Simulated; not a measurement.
Born–Oppenheimer molecular dynamics of a periodic cell of 39 atoms, Ba₈Na₃Os₄O₂₄ (host Ba2NaOsO6, host structure Fm-3m, one Na atom removed), cell charge -1. It starts from an unrelaxed structure (largest force component 0.63 eV/Å).

The calculation used DFT PBE, scalar-relativistic, plane waves, PAW. Settings: cutoff 420 eV, k mesh 1x1x1, fermi-dirac smearing 0.05 eV, no spin polarisation.

| Item | Value |
| --- | --- |
| ensemble | NVT, Nosé–Hoover chain |
| time step | 1 fs |
| steps asked | 220 |
| set temperature | 1500 K |
| thermostat | time constant 50 fs, chain length 3 |
| seed | 523569 |

First frame:

```xyz
39
Lattice="8.3699 0.0000 0.0000 0.0000 8.3699 0.0000 0.0000 0.0000 8.3699" Properties=species:S:1:pos:R:3
Na 4.185 4.185 4.185
Ba 2.092 2.092 2.092
Ba 6.277 6.277 6.277
Os 0.000 0.000 0.000
O 1.888 4.185 4.185
O 4.185 1.888 4.185
O 6.482 4.185 4.185
O 4.185 6.482 4.185
O 4.185 4.185 1.888
O 4.185 4.185 6.482
Na 0.000 0.000 4.185
Ba 6.277 6.277 2.092
Ba 2.092 2.092 6.277
Os 4.185 4.185 0.000
O 6.073 0.000 4.185
O 0.000 6.073 4.185
O 2.297 0.000 4.185
O 0.000 2.297 4.185
O 0.000 0.000 1.888
O 0.000 0.000 6.482
Na 0.000 4.185 0.000
Ba 6.277 2.092 6.277
Ba 2.092 6.277 2.092
Os 4.185 0.000 4.185
O 6.073 4.185 0.000
O 0.000 1.888 0.000
O 2.297 4.185 0.000
O 0.000 6.482 0.000
O 0.000 4.185 6.073
O 0.000 4.185 2.297
Ba 2.092 6.277 6.277
Ba 6.277 2.092 2.092
Os 0.000 4.185 4.185
O 1.888 0.000 0.000
O 4.185 6.073 0.000
O 6.482 0.000 0.000
O 4.185 2.297 0.000
O 4.185 0.000 6.073
O 4.185 0.000 2.297
```

**Question.** What does the run give?

**Answer.** The run went to its last step.

```json
{
  "steps done": "220",
  "time covered": "220 fs",
  "mean temperature over the second half": "1457 K",
  "spread of the potential energy over the second half": "23.5 meV per atom",
  "mean potential energy of the second half above the start": "158.5 meV per atom"
}
```

The conserved energy stayed within 0.37 meV per atom of its start (net change 0.37 meV per atom), so the integration is sound. A run of 0.22 ps of so small a system gives no equilibrium averages. Limits of this set-up: coarse k mesh, charged cell in a uniform background, uncorrected.

**Question.** What happens to the structure?

**Answer.** Mean squared displacements from the first frame to the last, about the centre of mass: Na 0.08 Å², Ba 0.18 Å², Os 0.03 Å², O 0.22 Å². Another seed would give other details.

**Question.** How do temperature and energy run in time?

**Answer.** 
```csv
time (fs),T (K),potential energy less start (eV),conserved less start (meV/atom)
0.0,1500,0.000,0.00
7.0,1106,1.948,0.15
14.0,801,3.494,0.21
21.0,943,2.919,0.11
28.0,958,3.060,0.11
35.0,761,4.284,0.18
42.0,799,4.351,0.21
49.0,1144,3.000,0.07
56.0,1050,3.793,0.16
63.0,818,5.154,0.26
70.0,952,4.693,0.19
77.0,1136,4.029,0.11
84.0,969,5.099,0.22
91.0,900,5.665,0.20
98.0,893,5.955,0.20
105.0,832,6.525,0.25
112.0,901,6.480,0.24
119.0,1107,5.813,0.23
126.0,1398,4.785,0.19
133.0,1515,4.625,0.19
140.0,1366,5.705,0.29
147.0,1406,5.807,0.26
154.0,1534,5.488,0.24
161.0,1526,5.823,0.24
168.0,1379,6.802,0.25
175.0,1236,7.745,0.31
182.0,1441,7.001,0.26
189.0,1702,6.036,0.22
196.0,1717,6.255,0.31
203.0,1809,6.033,0.27
210.0,1774,6.364,0.22
217.0,1420,8.202,0.35
```

Time of the run: 12 min on 2 threads of Arm Neoverse V2, on a shared host, peak memory 0.78 GiB.
